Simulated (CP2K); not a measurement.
# CH3BF3Ge+ (SMILES [CH3][Ge+]([F])[B](F)F) at OPBE/DZVP-MOLOPT-PBE0-GTH (core potential, ngrids 5)

Aim: the vertical electron affinity of CH3BF3Ge+ at OPBE/DZVP-MOLOPT-PBE0-GTH (core potential, ngrids 5), from 2 runs. 

The calculation is run with CP2K 2026.2.

2 further runs of the same task are left out: 2 set aside as unsound or not needed.

### 1 The structure to begin with

The species is CH3BF3Ge+ (9 atoms), meant as a singlet with charge +1. As SMILES, `[CH3][Ge+]([F])[B](F)F`. The shape comes from GFN2-xTB, which is rough for such elements, and wasn't checked as a minimum.

Bond lengths: C1–Ge2 2.003 Å, Ge2–F3 1.729 Å, Ge2–B4 2.228 Å, B4–F5 1.274 Å, B4–F6 1.276 Å, C1–H7 1.092 Å, C1–H8 1.097 Å, C1–H9 1.097 Å. Some angles: C1–Ge2–F3 103.8°, C1–Ge2–B4 154.9°, F3–Ge2–B4 101.3°, Ge2–B4–F5 115.3°, Ge2–B4–F6 119.5°, F5–B4–F6 125.2°, Ge2–C1–H7 111.8°, Ge2–C1–H8 107.1°, Ge2–C1–H9 107.2°, H7–C1–H8 110.9°.

### 2 Energy and forces at OPBE/DZVP-MOLOPT-PBE0-GTH (core potential, ngrids 5)

Input file molecule.xyz:

```xyz
9

C     -1.827570    -0.232630    -0.019740
Ge     0.127990     0.202360    -0.000590
F      0.165210     1.931220    -0.020140
B      2.303130    -0.280720     0.029180
F      3.084040     0.724700     0.087070
F      2.676590    -1.500590    -0.012720
H     -2.003290    -1.308940    -0.075000
H     -2.263930     0.280640    -0.885140
H     -2.262170     0.183950     0.897070
```

Input file run.inp:

```
&GLOBAL
  PROJECT run
  RUN_TYPE ENERGY_FORCE
  PRINT_LEVEL MEDIUM
&END

&FORCE_EVAL
  METHOD QUICKSTEP
  &DFT
    BASIS_SET_FILE_NAME BASIS_MOLOPT_UZH
    POTENTIAL_FILE_NAME POTENTIAL_UZH
    CHARGE 1
    &QS
      METHOD GPW
      EPS_DEFAULT 1.0E-10
    &END
    # plane-wave cutoff in Ry
    &MGRID
      CUTOFF 400
      REL_CUTOFF 40
      NGRIDS 5
    &END
    # no periodic images
    &POISSON
      PERIODIC NONE
      POISSON_SOLVER MULTIPOLE
    &END
    # self-consistent field
    &SCF
      SCF_GUESS ATOMIC
      EPS_SCF 5.0E-07
      MAX_SCF 80
      ADDED_MOS 10
      &DIAGONALIZATION
        ALGORITHM STANDARD
      &END
      &MIXING
        METHOD DIRECT_P_MIXING
        ALPHA 0.4
      &END
    &END
    &XC
      &XC_FUNCTIONAL
        &GGA_X_OPTX
        &END
        &GGA_C_PBE
        &END
      &END
    &END
    # extra output
    &PRINT
      &MOMENTS
        PERIODIC F
        REFERENCE COM
        MAX_MOMENT 1
      &END
      &MO ON
        ENERGIES T
        OCCUPATION_NUMBERS T
        NDIGITS 6
        &EACH
          QS_SCF 0
        &END
        ADD_LAST NUMERIC
      &END
      &HIRSHFELD OFF
      &END
    &END
  &END
  # atoms, cell and kinds
  &SUBSYS
    # box in angstrom
    &CELL
      ABC 12.3 10.4 8.8
      PERIODIC NONE
    &END
    &TOPOLOGY
      COORD_FILE_NAME molecule.xyz
      COORD_FILE_FORMAT XYZ
      &CENTER_COORDINATES
      &END
    &END
    &KIND C
      BASIS_SET DZVP-MOLOPT-PBE0-GTH-q4
      POTENTIAL GTH-PBE-q4
    &END
    &KIND Ge
      BASIS_SET DZVP-MOLOPT-PBE0-GTH-q4
      POTENTIAL GTH-PBE-q4
    &END
    &KIND F
      BASIS_SET DZVP-MOLOPT-PBE0-GTH-q7
      POTENTIAL GTH-PBE-q7
    &END
    &KIND B
      BASIS_SET DZVP-MOLOPT-PBE0-GTH-q3
      POTENTIAL GTH-PBE-q3
    &END
    &KIND H
      BASIS_SET DZVP-MOLOPT-PBE0-GTH-q1
      POTENTIAL GTH-PBE-q1
    &END
  &END
  &PRINT
    &FORCES ON
    &END
  &END
&END
```

Command:

```
$ OMP_NUM_THREADS=4 cp2k.psmp -i run.inp -o run.out
```

What it wrote:

```text
CP2K| version string:                                       CP2K version 2026.2
[...]
 GLOBAL| Method name                                                        CP2K
[...]
 GLOBAL| Run type                                                   ENERGY_FORCE
[...]
 DFT| Spin restricted Kohn-Sham (RKS) calculation                            RKS
 DFT| Multiplicity                                                             1
[...]
 DFT| Charge                                                                   1
[...]
 FUNCTIONAL| GGA_X_OPTX:
[...]
 FUNCTIONAL| GGA_C_PBE:
[...]
 QS| Method:                                                                 GPW
[...]
 QS| Density cutoff [a.u.]:                                                200.0
[...]
 QS| Relative density cutoff [a.u.]:                                        20.0
[...]
                             - Atoms:                                          9
[...]
                             - Spherical basis functions:                     93
[...]
 Number of electrons:                                                         34
[...]
     1 P_Mix/Diag. 0.40E+00    0.5     1.02952633       -86.1087968079 -8.61E+01
[...]
    16 DIIS/Diag.  0.64E-06    0.6     0.00000037       -87.0650810597 -1.19E-12
  *** SCF run converged in    16 steps ***
[...]
  Overlap energy of the core charge distribution:               0.00000647311334
  Self energy of the core charge distribution:               -225.01637574802965
  Core Hamiltonian energy:                                     64.03748128917081
  Hartree energy:                                              93.03639962981283
  Exchange-correlation energy:                                -19.12259270378363
  Total energy:                                               -87.06508105971631
[...]
                     Mulliken Population Analysis
 #  Atom  Element  Kind  Atomic population                           Net charge
       1     C        1          4.165357                             -0.165357
       2     Ge       2          2.823040                              1.176960
       3     F        3          7.364346                             -0.364346
       4     B        4          2.691570                              0.308430
       5     F        3          7.054701                             -0.054701
       6     F        3          7.070321                             -0.070321
       7     H        5          0.950393                              0.049607
       8     H        5          0.939854                              0.060146
       9     H        5          0.940419                              0.059581
 # Total charge                             34.000000                  1.000000
[...]
  Dipole moment [Debye]
    X= -0.3127098E+01 Y= -0.2677015E+01 Z=  0.3416287E-02  Total=      4.1164500
  Decoupling Energy:                                               0.0867677718
 ENERGY| Total FORCE_EVAL ( QS ) energy [hartree]            -87.065081059717514
 FORCES| Atomic forces [hartree/bohr]
 FORCES|   Atom     x               y               z               |f|
 FORCES|      1  1.52648808E-02 -4.04381114E-03  4.72306445E-05   1.57914921E-02
 FORCES|      2 -1.34040061E-02  9.13499535E-03 -2.54913547E-04   1.62228389E-02
 FORCES|      3  1.06798095E-03 -2.11574596E-03  6.87765951E-03   7.27455598E-03
 FORCES|      4 -1.94596770E-02 -2.24132011E-04 -1.24792441E-04   1.94613678E-02
 FORCES|      5  2.24558195E-03  1.33069928E-02  4.89389878E-04   1.35040067E-02
 FORCES|      6  4.79889293E-03 -3.00958861E-02 -1.04191954E-02   3.22079395E-02
 FORCES|      7  2.38011222E-03  9.55253131E-04  1.78405644E-04   2.57085031E-03
 FORCES|      8  4.29463114E-03  7.91021767E-04  4.62482193E-04   4.39129387E-03
 FORCES|      9  4.06684802E-03  8.28625602E-04 -1.72725776E-04   4.15399897E-03
 FORCES| Sum     1.25524482E-03 -1.14626866E-02 -2.91645931E-03
 FORCES| Total atomic force                                       1.18943078E-02
[...]
```

It took 11 s on 4 threads of Arm Neoverse V1, shared host; peak memory 0.92 GiB.

### 3 Doublet neutral CH3BF3Ge, same level

molecule.xyz is that of step 2.

Input file run.inp:

```
&GLOBAL
  PROJECT_NAME run
  RUN_TYPE ENERGY_FORCE
  PRINT_LEVEL MEDIUM
&END GLOBAL
&FORCE_EVAL
  METHOD QUICKSTEP
  &DFT
    BASIS_SET_FILE_NAME BASIS_MOLOPT_UZH
    POTENTIAL_FILE_NAME POTENTIAL_UZH
    MULTIPLICITY 2
    UNRESTRICTED_KOHN_SHAM T
    &QS
      METHOD GPW
      EPS_DEFAULT 1.0E-10
    &END QS
    &MGRID
      CUTOFF 400
      REL_CUTOFF 40
      NGRIDS 5
    &END MGRID
    &POISSON
      PERIODIC NONE
      POISSON_SOLVER MULTIPOLE
    &END POISSON
    &SCF
      SCF_GUESS ATOMIC
      EPS_SCF 5.0E-07
      MAX_SCF 50
      &OT
        MINIMIZER DIIS
        PRECONDITIONER FULL_ALL
      &END OT
      &OUTER_SCF
        EPS_SCF 5.0E-07
        MAX_SCF 8
      &END OUTER_SCF
    &END SCF
    &XC
      &XC_FUNCTIONAL
        &GGA_X_OPTX
        &END GGA_X_OPTX
        &GGA_C_PBE
        &END GGA_C_PBE
      &END XC_FUNCTIONAL
    &END XC
    &PRINT
      &MOMENTS
        PERIODIC F
        REFERENCE COM
        MAX_MOMENT 1
      &END MOMENTS
      &MO_CUBES
        NLUMO 1
        NHOMO -1
        WRITE_CUBE F
      &END MO_CUBES
      &HIRSHFELD OFF
      &END HIRSHFELD
    &END PRINT
  &END DFT
  &SUBSYS
    &CELL
      ABC 12.3 10.4 8.8
      PERIODIC NONE
    &END CELL
    &TOPOLOGY
      COORD_FILE_NAME molecule.xyz
      COORD_FILE_FORMAT XYZ
      &CENTER_COORDINATES
      &END CENTER_COORDINATES
    &END TOPOLOGY
    &KIND C
      BASIS_SET DZVP-MOLOPT-PBE0-GTH-q4
      POTENTIAL GTH-PBE-q4
    &END KIND
    &KIND Ge
      BASIS_SET DZVP-MOLOPT-PBE0-GTH-q4
      POTENTIAL GTH-PBE-q4
    &END KIND
    &KIND F
      BASIS_SET DZVP-MOLOPT-PBE0-GTH-q7
      POTENTIAL GTH-PBE-q7
    &END KIND
    &KIND B
      BASIS_SET DZVP-MOLOPT-PBE0-GTH-q3
      POTENTIAL GTH-PBE-q3
    &END KIND
    &KIND H
      BASIS_SET DZVP-MOLOPT-PBE0-GTH-q1
      POTENTIAL GTH-PBE-q1
    &END KIND
  &END SUBSYS
  &PRINT
    &FORCES ON
    &END FORCES
  &END PRINT
&END FORCE_EVAL
```

Command:

```
$ OMP_NUM_THREADS=4 cp2k.psmp -i run.inp -o run.out
```

What it wrote, cut to the lines that bear on the results:

```text
CP2K| version string:                                       CP2K version 2026.2
[...]
 GLOBAL| Method name                                                        CP2K
[...]
 GLOBAL| Run type                                                   ENERGY_FORCE
[...]
 DFT| Spin unrestricted (spin-polarized) Kohn-Sham calculation               UKS
 DFT| Multiplicity                                                             2
[...]
 DFT| Charge                                                                   0
[...]
 FUNCTIONAL| GGA_X_OPTX:
[...]
 FUNCTIONAL| GGA_C_PBE:
[...]
 QS| Method:                                                                 GPW
[...]
 QS| Density cutoff [a.u.]:                                                200.0
[...]
 QS| Relative density cutoff [a.u.]:                                        20.0
[...]
                             - Atoms:                                          9
[...]
                             - Spherical basis functions:                     93
[...]
 Number of electrons:                                                         18
[...]
     1 OT DIIS     0.15E+00    1.0     0.07979275       -84.6653559116 -8.47E+01
[...]
    41 OT DIIS     0.15E+00    1.2     0.00000043       -87.3239787230 -1.81E-10
  *** SCF run converged in    41 steps ***
[...]
  Overlap energy of the core charge distribution:               0.00000647311334
  Self energy of the core charge distribution:               -225.01637574802965
  Core Hamiltonian energy:                                     64.48916685410813
  Hartree energy:                                              92.64124598790730
  Exchange-correlation energy:                                -19.43802229009038
  Total energy:                                               -87.32397872299126
[...]
                     Mulliken Population Analysis
 #  Atom  Element  Kind  Atomic population (alpha,beta) Net charge  Spin moment
       1     C        1         2.120589     2.168130    -0.288720    -0.047541
       2     Ge       2         2.089917     1.229158     0.680926     0.860759
       3     F        3         3.736273     3.724918    -0.461191     0.011356
       4     B        4         1.483314     1.328188     0.188498     0.155125
[...]
  Dipole moment [Debye]
    X= -0.1392425E+01 Y= -0.2270424E+01 Z=  0.1632204E-01  Total=      2.6634448
[...]
 HOMO - LUMO gap [eV] :    4.609812
[...]
 ENERGY| Total FORCE_EVAL ( QS ) energy [hartree]            -87.323978723116483
[...]
```

Wall time 52 s (4 threads of Arm Neoverse V1, shared host); peak memory 1.2 GiB.

### 4 Summary of results

At OPBE/DZVP-MOLOPT-PBE0-GTH (core potential, ngrids 5):

| quantity | value |
| --- | --- |
| singlet CH3BF3Ge+: total energy | -87.06508 Eh |
| singlet CH3BF3Ge+: HOMO energy | -13.57 eV |
| singlet CH3BF3Ge+: LUMO energy | -9.90 eV |
| singlet CH3BF3Ge+: HOMO–LUMO gap | 3.68 eV |
| doublet neutral CH3BF3Ge: total energy | -87.32398 Eh |
| doublet neutral CH3BF3Ge: dipole moment | 2.66 D |
| doublet neutral CH3BF3Ge: HOMO energy (highest over α and β) | -4.10 eV |
| doublet neutral CH3BF3Ge: LUMO energy (lowest over α and β) | -2.74 eV |
| doublet neutral CH3BF3Ge: ⟨S²⟩ | 0.754 |
| vertical electron affinity (to the doublet neutral) | 7.045 eV |

At fixed nuclei the extra electron is bound by 7.04 eV (162 kcal/mol).
